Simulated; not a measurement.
# Rh4C: one candidate of a structure search, part 2 of 2

Aim: relax a trial structure of Rh4C and see where it ends.

DFT PBE, scalar-relativistic, plane waves, PAW. The steps go on from the part before.

### Step 5. Relaxation on the finer mesh

The end of the coarse run is made exact in the group found at a tolerance of 0.06 Å and reduced to its primitive cell.

Input file input.yaml:

```yaml
crystal:
  lattice:
    - [-2.5782937579, 2.5782937579, 2.5782937579]
    - [2.5782937579, -2.5782937579, 2.5782937579]
    - [2.5782937579, 2.5782937579, -2.5782937579]
  atoms:
    - { symbol: Rh, position: [0.5, 0.5, 0.5] }
    - { symbol: Rh, position: [0.5, 0.0, 0.0] }
    - { symbol: Rh, position: [0.0, 0.0, 0.5] }
    - { symbol: Rh, position: [0.0, 0.5, 0.0] }
    - { symbol: C, position: [0.0, 0.0, 0.0] }
basis:
  ecutwfc: 420
kpoints:
  mp_grid: { grid: [10, 10, 10] }
hamiltonian:
  xc: pbe
scf:
  occupations: { method: gaussian, width: 0.1 }
output:
  forces: true
  stress: true
  eigenvalues: true
relax:
  adjacent_minimum: "off"
  f_tol: 0.01
  max_steps: 80
  cell: { stress_tol: 0.05 }
```

Launch:

```sh
> dft run input.yaml --threads 1 --pin off --max-ram 2048MiB --backend cpu --events-out ev --progress --plain --runs-dir out
```

Output:

```text
Warning: RAYON_NUM_THREADS=1 ignored (pool sized by the plan → 1); use --threads N
Engine: dft, x86_64-unknown-linux-gnu
Pseudopotentials: kind: paw
Pseudopotential: Rh, paw, valence charge 17, recommended cutoff 420 eV (normal), Rh.paw
Pseudopotential: C, paw, valence charge 4, recommended cutoff 420 eV (normal), C.paw
Functional definition: PBE
  parameter kappa = 0.804
  parameter beta = 0.06672455060314922
  exchange = pbe_x(kappa = kappa, mu = beta*pi^2/3)
  correlation = pbe_c(beta = beta)
Crystal: 5 atoms, lattice volume = 68.558 Å³
Basis set: ecut = 420 eV, 1409 PW (Γ), exchange–correlation on 60×60×60 points (8 copies of the dense FFT grid, shifted against one another)
Bands: 44, of which v1, the nominal top of the filled ones, is band 36 counted from 1 (35 counted from 0)
Symmetry: 48 space group operations
Space group: Im-3m (ITA 229), of the structure as read, at distance tolerance 4.1e-5 Å
k-points: 47 of 1000
Non-local potential: Rh, projectors of the file, l = 0: 3, l = 1: 2, l = 2: 2, l = 3: 1
Non-local potential: C, projectors of the file, l = 0: 2, l = 1: 2, l = 2: 1
PAW form: soft (Blöchl's): semilocal exchange-correlation on the pseudo side does not see the compensation charge
PAW one-centre angular grid: Rh, 590 points (default); XC on 64 Gauss nodes
PAW one-centre angular grid: C, 110 points (default); XC on 64 Gauss nodes
Initial density: superposition of atomic densities (neutral atoms: chi_scale 0, normalization atom), corrected by the library's trained network
Initial wavefunctions: pseudopotential atomic-orbital guess
Functional: x = pbe(κ = 0.804, μ = 0.2195149727645171), c = pbe(β = 0.06672455060314922)
SCF iter   1: F=—  HF=-25859.239087 eV  |F-HF|=—  |Δ(HF+E_count)|=         —  Δρ=1.09e-2  dr2=3.68e-2  ethr=1.77e-3  ⟨swp⟩=5.5  Hψ=7065  notcnv=0
preconditioner: auto → Kerker (q_TF=auto, 2.751 Å⁻¹)  [metal: Δε(μ)=0.034 eV  Ē_g=6.592 eV  σ=0.100 eV  W_gap=0.19  n_scr=18 (ndim 8)  ℏωp=28.4 eV  f_vac=0.000  D(μ)=4.76/eV (n_scr^D=54)]
SCF iter   2: F=—  HF=-25859.235340 eV  |F-HF|=—  |Δ(HF+E_count)|=   3.75e-3  Δρ=4.87e-3  dr2=1.16e-2  ethr=5.11e-5  ⟨swp⟩=1.9  Hψ=2589  notcnv=0
SCF iter   3: F=—  HF=-25859.232956 eV  |F-HF|=—  |Δ(HF+E_count)|=   2.38e-3  Δρ=1.13e-3  dr2=7.36e-4  ethr=1.61e-5  ⟨swp⟩=2.2  Hψ=3079  notcnv=0
SCF iter   4: F=—  HF=-25859.232806 eV  |F-HF|=—  |Δ(HF+E_count)|=   1.50e-4  Δρ=3.28e-4  dr2=5.60e-5  ethr=1.02e-6  ⟨swp⟩=2.4  Hψ=2822  notcnv=0
SCF iter   5: F=—  HF=-25859.232788 eV  |F-HF|=—  |Δ(HF+E_count)|=   1.79e-5  Δρ=8.77e-5  dr2=2.50e-6  ethr=7.78e-8  ⟨swp⟩=2.2  Hψ=2959  notcnv=0
SCF iter   6: F=—  HF=-25859.232788 eV  |F-HF|=—  |Δ(HF+E_count)|=   5.18e-9  Δρ=2.00e-5  dr2=1.95e-7  ethr=3.47e-9  ⟨swp⟩=1.2  Hψ=2084  notcnv=0
SCF iter   7: F=-25859.232788 eV  HF=-25859.232788 eV  |F-HF|=2.33e-10  |Δ(HF+E_count)|=   2.93e-8  Δρ=5.65e-6  dr2=1.21e-8  ethr=1.39e-10  ⟨swp⟩=7.7  Hψ=7439  notcnv=0
SCF 1 converged in 7 iterations: F = -25859.232788 eV  dr2 = 1.21e-8
relax step   1: F+E_penalty+E_count = -25859.23278768 eV  Δ(F+E_penalty+E_count) = +0.000e0 eV  max|allowed force component| = 2.666e-29 eV/Å  Δτ_max = 0.0000 Å  P = -0.447 GPa  Ω = 68.558 Å³  (7 SCF iters, dr2 threshold 1.00e-7 eV, accepted)
Crystal: 5 atoms, lattice volume = 68.384 Å³
Initial density: handed on by an earlier stage of this run
Initial wavefunctions: those handed on with the density
iter 1 solved again at ethr=2.36e-7 eV; its pass at ethr=3.10e-3 eV (dr2=1.70e-4 eV) is discarded
SCF iter   1: F=—  HF=-25859.233171 eV  |F-HF|=—  |Δ(HF+E_count)|=         —  Δρ=4.15e-4  dr2=1.71e-4  ethr=2.36e-7  ⟨swp⟩=2.0  Hψ=7880  notcnv=0
preconditioner: auto → Kerker (q_TF=auto, 2.752 Å⁻¹)  [metal: Δε(μ)=0.024 eV  Ē_g=6.610 eV  σ=0.100 eV  W_gap=0.14  n_scr=18 (ndim 8)  ℏωp=28.4 eV  f_vac=0.000  D(μ)=4.62/eV (n_scr^D=54)]
SCF iter   2: F=—  HF=-25859.233152 eV  |F-HF|=—  |Δ(HF+E_count)|=   1.88e-5  Δρ=2.24e-4  dr2=5.49e-5  ethr=2.36e-7  ⟨swp⟩=1.0  Hψ=2072  notcnv=0
SCF iter   3: F=—  HF=-25859.233141 eV  |F-HF|=—  |Δ(HF+E_count)|=   1.06e-5  Δρ=2.73e-5  dr2=5.05e-7  ethr=7.63e-8  ⟨swp⟩=2.0  Hψ=2547  notcnv=0
iter 4 did not close the SCF: its close was put off for the readings that it lacked (scf_convergence_deferred on its scf_iter line)
SCF iter   4: F=-25859.233141 eV  HF=-25859.233141 eV  |F-HF|=8.18e-9  |Δ(HF+E_count)|=   3.17e-8  Δρ=6.50e-6  dr2=2.00e-8  ethr=7.01e-10  ⟨swp⟩=2.1  Hψ=2938  notcnv=0
iter 5 did not close the SCF: its close was put off for the readings that it lacked (scf_convergence_deferred on its scf_iter line)
SCF iter   5: F=-25859.233141 eV  HF=-25859.233141 eV  |F-HF|=5.68e-10  |Δ(HF+E_count)|=   3.44e-9  Δρ=1.28e-6  dr2=1.10e-9  ethr=2.78e-11  ⟨swp⟩=2.5  Hψ=3384  notcnv=0
SCF iter   6: F=-25859.233141 eV  HF=-25859.233141 eV  |F-HF|=7.28e-12  |Δ(HF+E_count)|=  1.09e-10  Δρ=3.32e-7  dr2=7.82e-11  ethr=1.52e-12  ⟨swp⟩=1.0  Hψ=5350  notcnv=0
SCF 2 converged in 6 iterations: F = -25859.233141 eV  dr2 = 7.82e-11
relax step   2: F+E_penalty+E_count = -25859.23314110 eV  Δ(F+E_penalty+E_count) = -3.534e-4 eV  max|allowed force component| = 1.207e-28 eV/Å  Δτ_max = 0.0000 Å  P = +0.129 GPa  Ω = 68.384 Å³  energy of the carried Pulay correction = +1.798e-4 eV  (6 SCF iters, dr2 threshold 5.00e-7 eV, accepted)
Crystal: 5 atoms, lattice volume = 68.423 Å³
iter 1 solved again at ethr=1.18e-8 eV; its pass at ethr=3.10e-3 eV (dr2=8.48e-6 eV) is discarded
SCF iter   1: F=—  HF=-25859.233114 eV  |F-HF|=—  |Δ(HF+E_count)|=         —  Δρ=9.32e-5  dr2=8.63e-6  ethr=1.18e-8  ⟨swp⟩=2.0  Hψ=7886  notcnv=0
preconditioner: auto → Kerker (q_TF=auto, 2.752 Å⁻¹)  [metal: Δε(μ)=0.024 eV  Ē_g=6.607 eV  σ=0.100 eV  W_gap=0.14  n_scr=18 (ndim 8)  ℏωp=28.4 eV  f_vac=0.000  D(μ)=4.62/eV (n_scr^D=54)]
SCF iter   2: F=—  HF=-25859.233117 eV  |F-HF|=—  |Δ(HF+E_count)|=   3.36e-6  Δρ=5.03e-5  dr2=2.76e-6  ethr=1.18e-8  ⟨swp⟩=1.0  Hψ=2072  notcnv=0
iter 3 did not close the SCF: its close was put off for the readings that it lacked (scf_convergence_deferred on its scf_iter line)
SCF iter   3: F=-25859.233116 eV  HF=-25859.233116 eV  |F-HF|=1.54e-8  |Δ(HF+E_count)|=   5.36e-7  Δρ=6.15e-6  dr2=2.55e-8  ethr=3.83e-9  ⟨swp⟩=2.0  Hψ=2538  notcnv=0
iter 4 did not close the SCF: its close was put off for the readings that it lacked (scf_convergence_deferred on its scf_iter line)
SCF iter   4: F=-25859.233116 eV  HF=-25859.233116 eV  |F-HF|=3.49e-10  |Δ(HF+E_count)|=   1.66e-9  Δρ=1.47e-6  dr2=9.59e-10  ethr=3.54e-11  ⟨swp⟩=2.1  Hψ=2938  notcnv=0
iter 5 did not close the SCF: its close was put off for the readings that it lacked (scf_convergence_deferred on its scf_iter line)
SCF iter   5: F=-25859.233116 eV  HF=-25859.233116 eV  |F-HF|=2.18e-11  |Δ(HF+E_count)|=  1.46e-10  Δρ=2.96e-7  dr2=5.60e-11  ethr=1.33e-12  ⟨swp⟩=2.5  Hψ=3379  notcnv=0
SCF iter   6: F=-25859.233116 eV  HF=-25859.233116 eV  |F-HF|=3.64e-12  |Δ(HF+E_count)|=  3.64e-12  Δρ=7.33e-8  dr2=3.46e-12  ethr=1.00e-12  ⟨swp⟩=1.0  Hψ=4324  notcnv=0
SCF 3 converged in 6 iterations: F = -25859.233116 eV  dr2 = 3.46e-12
relax step   3: F+E_penalty+E_count = -25859.23311645 eV  Δ(F+E_penalty+E_count) = +2.465e-5 eV  max|allowed force component| = 2.919e-29 eV/Å  Δτ_max = 0.0000 Å  P = -0.001 GPa  Ω = 68.423 Å³  energy of the carried Pulay correction = +1.396e-4 eV  (6 SCF iters, dr2 threshold 4.16e-8 eV, accepted)
Initial wavefunctions: pseudopotential atomic-orbital guess (no wavefunctions were taken with the density)
iter 1 solved again at ethr=1.07e-7 eV; its pass at ethr=3.10e-3 eV (dr2=7.73e-5 eV) is discarded
SCF iter   1: F=—  HF=-25859.233005 eV  |F-HF|=—  |Δ(HF+E_count)|=         —  Δρ=5.39e-6  dr2=3.45e-9  ethr=1.07e-7  ⟨swp⟩=3.7  Hψ=12025  notcnv=0
eigensolver tolerance schedule: the retry pair's looser diagonalisation over-reported the residual by 22381.11 of it (diagonalisation noise at 3.44 of the residual, at the tolerance the schedule requests for it); recorded, not acted on — ethr = c·dr2/N_el stays at c = 1.0e-1
SCF iter   2: F=—  HF=-25859.233008 eV  |F-HF|=—  |Δ(HF+E_count)|=   3.80e-6  Δρ=3.04e-6  dr2=1.05e-9  ethr=4.80e-12  ⟨swp⟩=3.7  Hψ=5539  notcnv=0
iter 3 did not close the SCF: its close was put off for the readings that it lacked (scf_convergence_deferred on its scf_iter line)
SCF iter   3: F=-25859.233008 eV  HF=-25859.233008 eV  |F-HF|=0.00e0  |Δ(HF+E_count)|=  8.66e-10  Δρ=3.36e-7  dr2=2.81e-11  ethr=1.46e-12  ⟨swp⟩=2.1  Hψ=3616  notcnv=0
iter 4 did not close the SCF: its close was put off for the readings that it lacked (scf_convergence_deferred on its scf_iter line)
SCF iter   4: F=-25859.233008 eV  HF=-25859.233008 eV  |F-HF|=7.28e-12  |Δ(HF+E_count)|=  1.46e-11  Δρ=1.66e-7  dr2=9.08e-12  ethr=1.00e-12  ⟨swp⟩=1.0  Hψ=2068  notcnv=0
iter 5 did not close the SCF: its close was put off for the readings that it lacked (scf_convergence_deferred on its scf_iter line)
SCF iter   5: F=-25859.233008 eV  HF=-25859.233008 eV  |F-HF|=3.64e-12  |Δ(HF+E_count)|=  1.46e-11  Δρ=2.81e-8  dr2=2.51e-13  ethr=1.00e-12  ⟨swp⟩=1.0  Hψ=2068  notcnv=0
iter 6 did not close the SCF: its close was put off for the readings that it lacked (scf_convergence_deferred on its scf_iter line)
SCF iter   6: F=-25859.233008 eV  HF=-25859.233008 eV  |F-HF|=7.28e-12  |Δ(HF+E_count)|=  1.46e-11  Δρ=6.46e-9  dr2=2.93e-14  ethr=1.00e-12  ⟨swp⟩=1.0  Hψ=2068  notcnv=0
SCF iter   7: F=-25859.233008 eV  HF=-25859.233008 eV  |F-HF|=0.00e0  |Δ(HF+E_count)|=  7.28e-12  Δρ=3.03e-9  dr2=3.70e-15  ethr=1.00e-12  ⟨swp⟩=1.0  Hψ=4325  notcnv=0
SCF 4 converged in 7 iterations: F = -25859.233008 eV  dr2 = 3.70e-15
relax step   4: F+E_penalty+E_count = -25859.23300836 eV  Δ(F+E_penalty+E_count) = +1.081e-4 eV  max|allowed force component| = 1.914e-29 eV/Å  Δτ_max = 0.0000 Å  P = -0.001 GPa  Ω = 68.423 Å³  stress off target by 7.76e-4 GPa  SCF on the basis re-selected at this cell (its energy is not comparable with the rows above)  (7 SCF iters)
basis re-selected at this cell: Δ(F+E_penalty+E_count) = +1.081e-4 eV, ΔP = -0.000 GPa vs the last step (what re-selecting the basis moved, of the pressure what is left beyond the Pulay correction that the steps carried, after the strain that the cell walked since its last selection, with what the two solves' SCF thresholds leave and, on support functions, any second-order correction that the steps lacked; it is no measure of the basis error at this ecutwfc). This SCF's stress stands 7.76e-4 GPa from its target on what of the cell is left free (relax.cell.stress_tol is 5.00e-2 GPa) and its largest allowed force component is 1.91e-29 eV/Å (relax.f_tol is 1.00e-2 eV/Å): within both
SCF converged after 7 iterations
Free energy (F): -25859.233008 eV
Harris-Foulkes:  -25859.233008 eV  (|F-HF|=0.00e0)
Internal energy: -25859.209899 eV  (E = F + TS)
E sigma→0 (E₀):  -25859.221454 eV
Entropy (-TS):   -0.023109 eV (-4.622 meV/atom)
Fermi energy:    18.431002 eV
--- Per-component energies (eV) ---
  E_band       = -543.656076
  E_kinetic    = 2379.730550
  E_local      = -7404.883166  (includes V_loc(G=0)·N_el)
  E_nonlocal   = 1451.829336
  E_hartree    = 2647.246805
  E_xc         = -932.595930
  E_vxc        = -1169.773965  (∫ρ·V_xc dr)
  E_paw        = -14449.321893  (= ΣΔE_a)
  E_vpaw       = -1095.056045  (= ΣTr[D̂ρ^β])
  E_aug_tail   = 0.003602  (compensation charges beyond the density's cutoff)
  E_ewald      = -9551.219203
  E_smearing   = -0.023109  (= −TS)
  E_closure    = 0.000000  (closes the sum)
  Σ components = -25859.233008   (vs F -25859.233008, Δ=0.00e0)
--- Forces (eV/Å), atoms counted from 1 ---
  atom   1  Rh     0.00000000    -0.00000000     0.00000000
  atom   2  Rh     0.00000000    -0.00000000    -0.00000000
  atom   3  Rh     0.00000000     0.00000000    -0.00000000
  atom   4  Rh     0.00000000    -0.00000000     0.00000000
  atom   5  C      0.00000000     0.00000000    -0.00000000
  max |Σ_I F_I| component: 9.57e-29 eV/Å
--- Stress (GPa, compression-positive) ---
       -0.000776      -0.000000       0.000000
        0.000000      -0.000776       0.000000
        0.000000       0.000000      -0.000776
  P = ⅓ Tr σ = -0.0008 GPa (-0.008 kbar)
--- Band table (eV; the first three rows and the last of 47) ---
  k-point 0: bands = ["-60.0633", "-59.9330", "-59.9330", "-59.9330", "-28.2931", "-28.2931", "-28.2931", "-28.0854", "-28.0854", "-28.0854", "-27.7054", "-27.6191", "-27.6191", "-27.6191", "-27.4557", "-27.4557", "5.5702", "12.4731", "12.9830", "12.9830", "13.4841", "13.4841", "14.6866", "14.6866", "14.6866", "16.0601", "16.0601", "16.0601", "17.0112", "17.0112", "17.0112", "17.4290", "17.4290", "17.4290", "18.8871", "18.8871", "18.8871", "20.3679", "20.3679", "20.3679", "22.1149", "23.8685", "23.8685", "23.8685"]
  k-point 1: bands = ["-60.0601", "-59.9362", "-59.9331", "-59.9330", "-28.2884", "-28.2876", "-28.2775", "-28.0796", "-28.0790", "-28.0700", "-27.7169", "-27.6330", "-27.6318", "-27.6161", "-27.4710", "-27.4622", "5.6555", "12.5863", "13.0239", "13.0560", "13.5436", "13.5724", "14.4855", "14.5859", "14.7775", "15.6253", "15.6887", "15.9870", "16.9781", "17.3129", "17.3821", "17.4129", "17.4263", "17.6622", "18.7937", "18.8421", "18.8510", "20.0771", "20.1051", "20.3413", "22.2928", "23.5046", "24.0394", "24.1530"]
  k-point 2: bands = ["-60.0508", "-59.9454", "-59.9332", "-59.9332", "-28.2766", "-28.2742", "-28.2324", "-28.0608", "-28.0584", "-28.0252", "-27.7520", "-27.6725", "-27.6682", "-27.6072", "-27.5157", "-27.4799", "5.8941", "12.8762", "13.1368", "13.1938", "13.7378", "13.8339", "13.9421", "14.1500", "15.0437", "15.1840", "15.5762", "15.8055", "16.8379", "17.3284", "17.3800", "17.4409", "17.6348", "18.1436", "18.5482", "18.7111", "18.7757", "19.4865", "19.5111", "20.4228", "22.3956", "23.1176", "24.3588", "24.7108"]
  k-point 46: bands = ["-59.9973", "-59.9973", "-59.9973", "-59.8702", "-28.4459", "-28.1582", "-28.1582", "-28.1369", "-28.1369", "-28.1369", "-27.6421", "-27.6421", "-27.6421", "-27.5052", "-27.5052", "-27.5052", "7.9665", "11.3204", "11.3204", "11.3204", "14.0161", "14.0161", "14.0161", "14.2833", "14.2833", "14.2833", "16.3698", "16.3698", "16.3698", "17.0588", "17.0588", "17.0588", "18.3543", "18.3543", "18.8167", "19.1865", "19.1865", "20.4961", "20.4961", "22.0596", "22.0596", "22.0596", "25.2720", "27.7617"]
--- Relaxed structure (3 steps of the walk, 3 accepted, 1 SCFs on fresh bases) ---
  F+E_penalty+E_count = -25859.23300836 eV   max|allowed force component| = 1.914e-29 eV/Å   (the final SCF, on the basis selected at the relaxed cell)
  cell:  # Å, volume = 68.4228 Å³
    - [-2.576599229235048, 2.576599229235048, 2.576599229235048]
    - [2.576599229235048, -2.576599229235048, 2.576599229235048]
    - [2.576599229235048, 2.576599229235048, -2.576599229235048]
  atoms:
    - { symbol: Rh, position: [0.5, 0.5, 0.5] }
    - { symbol: Rh, position: [0.5, 0.0, 0.0] }
    - { symbol: Rh, position: [0.0, 0.0, 0.5] }
    - { symbol: Rh, position: [0.0, 0.5, 0.0] }
    - { symbol: C, position: [1.7020993940300687e-37, -2.0425192734360537e-37, 1.167153869714282e-37] }
```

Wall time 13 s (1 thread of Intel Xeon 6975P-C (Granite Rapids), shared host); peak memory 0.44 GiB.

The steps of the relaxation:

| step | E - E(step 1) (eV/cell) | largest force component (eV/Å) | pressure (GPa) | volume (Å³) |
| --- | --- | --- | --- | --- |
| 1 | 0.0000 | 0.0000 | -0.45 | 68.56 |
| 2 | -0.0004 | 0.0000 | 0.13 | 68.38 |
| 3 | -0.0003 | 0.0000 | 0.00 | 68.42 |
| 4 | -0.0002 | 0.0000 | 0.00 | 68.42 |

Step 1 is the start. Step 4 repeats the geometry before it on a plane-wave basis chosen anew for that cell, so its energy need not be comparable with the rows above.

Lengths and angles in the start's conventional setting:

|  | before | after | change |
| --- | --- | --- | --- |
| a (Å) | 5.157 | 5.153 | -0.1 % |
| b (Å) | 5.157 | 5.153 | -0.1 % |
| c (Å) | 5.157 | 5.153 | -0.1 % |
| volume (Å³/atom) | 13.71 | 13.68 | -0.2 % |
| shortest distance (Å) | 2.233 | 2.231 | -0.1 % |
| space group (0.01 Å) | Im-3m | Im-3m | same |

Forces and stress were held to the start's 48 operations: a distortion of lower symmetry was not tested.

### Step 6. Changed: mp_grid.grid [3, 3, 3], occupations.width 0.3, eigensolver.kind davidson

Input file input.yaml:

```yaml
crystal:
  lattice:
    - [-2.5765992292, 2.5765992292, 2.5765992292]
    - [2.5765992292, -2.5765992292, 2.5765992292]
    - [2.5765992292, 2.5765992292, -2.5765992292]
  atoms:
    - { symbol: Rh, position: [0.5, 0.5, 0.5] }
    - { symbol: Rh, position: [0.5, 0.0, 0.0] }
    - { symbol: Rh, position: [0.0, 0.0, 0.5] }
    - { symbol: Rh, position: [0.0, 0.5, 0.0] }
    - { symbol: C, position: [0.0, 0.0, 0.0] }
basis:
  ecutwfc: 420
kpoints:
  mp_grid: { grid: [3, 3, 3] }
hamiltonian:
  xc: pbe
scf:
  occupations: { method: gaussian, width: 0.3 }
  eigensolver: { kind: davidson }
output:
  forces: true
  eigenvalues: true
  stress: true
```

Launch:

```sh
> dft run input.yaml --threads 1 --pin off --max-ram 2048MiB --backend cpu --events-out ev --progress --plain --runs-dir out
```

Output (excerpt; [...] marks lines left out):

```text
Warning: RAYON_NUM_THREADS=1 ignored (pool sized by the plan → 1); use --threads N
[...]
[... 4 set-up lines as earlier in the session ...]
[...]
Crystal: 5 atoms, lattice volume = 68.423 Å³
Basis set: ecut = 420 eV, 1409 PW (Γ), exchange–correlation on 60×60×60 points (8 copies of the dense FFT grid, shifted against one another)
Bands: 44, of which v1, the nominal top of the filled ones, is band 36 counted from 1 (35 counted from 0)
[... 2 set-up lines as earlier in the session ...]
k-points: 4 of 27
[...]
SCF iter   1: F=—  HF=-25858.795997 eV  |F-HF|=—  |Δ(HF+E_count)|=         —  Δρ=1.57e-2  dr2=5.67e-2  ethr=1.77e-3  ⟨swp⟩=6.8  Hψ=681  notcnv=0
[...]
SCF iter   7: F=-25858.784992 eV  HF=-25858.784992 eV  |F-HF|=1.33e-9  |Δ(HF+E_count)|=   3.16e-8  Δρ=7.77e-6  dr2=2.87e-8  ethr=6.39e-10  ⟨swp⟩=2.5  Hψ=330  notcnv=0
[...]
SCF converged after 7 iterations
Free energy (F): -25858.784992 eV
[...]
E sigma→0 (E₀):  -25858.561892 eV
Entropy (-TS):   -0.446200 eV (-89.240 meV/atom)
Fermi energy:    18.391091 eV
[...]
--- Forces (eV/Å), atoms counted from 1 ---
  atom   1  Rh     0.00000000    -0.00000000     0.00000000
  atom   2  Rh     0.00000000    -0.00000000    -0.00000000
  atom   3  Rh     0.00000000    -0.00000000    -0.00000000
  atom   4  Rh     0.00000000    -0.00000000     0.00000000
  atom   5  C     -0.00000000     0.00000000    -0.00000000
[...]
--- Stress (GPa, compression-positive) ---
        3.083006       0.000000       0.000000
        0.000000       3.083006      -0.000000
        0.000000      -0.000000       3.083006
  P = ⅓ Tr σ = 3.0830 GPa (30.830 kbar)
--- Band table (eV) ---
[...]
```

Wall time 0.73 s (1 thread of Intel Xeon 6975P-C (Granite Rapids), shared host); peak memory 0.32 GiB.

```tsv
run	ending	energy change	pressure (GPa)	gap (eV)	force (eV/Å)	cycles	time
step 5	converged	0	0.0	0.00	0.00	-	13 s
variant	converged	+131.9 meV/atom (σ→0)	3.1	0.00	0.00	7	0.73 s
```

Changing the k-point mesh, smearing and solver moves the energy by +131.9 meV/atom (σ→0 values), and the pressure goes from 0.0 to 3.1 GPa. More than one kind of setting changed, and this run alone doesn't tell their shares apart. These settings are too coarse to quote as the system's properties.

### Step 7. Results

This closing draws on all 2 parts. Changes of volume or cell count from the first structure of part 1.

| quantity | value |
| --- | --- |
| symmetry at the end (tolerance 0.05 Å) | space group Im-3m (No. 229) |
| conventional cell | a = 5.153 Å, b = 5.153 Å, c = 5.153 Å, α = 90.00°, β = 90.00°, γ = 90.00° |
| volume | 13.68 Å³/atom |
| energy over the elements | +0.66 eV/atom |
| gap on the mesh | none (metal) |

The space group Im-3m (No. 229) is kept, and the volume per atom grows by 7.1 % from the first guess. With a positive formation energy it can't be a ground state. No finished test with a distortion of lower symmetry is shown, so the end may be a saddle point. Other magnetic orders were not searched.
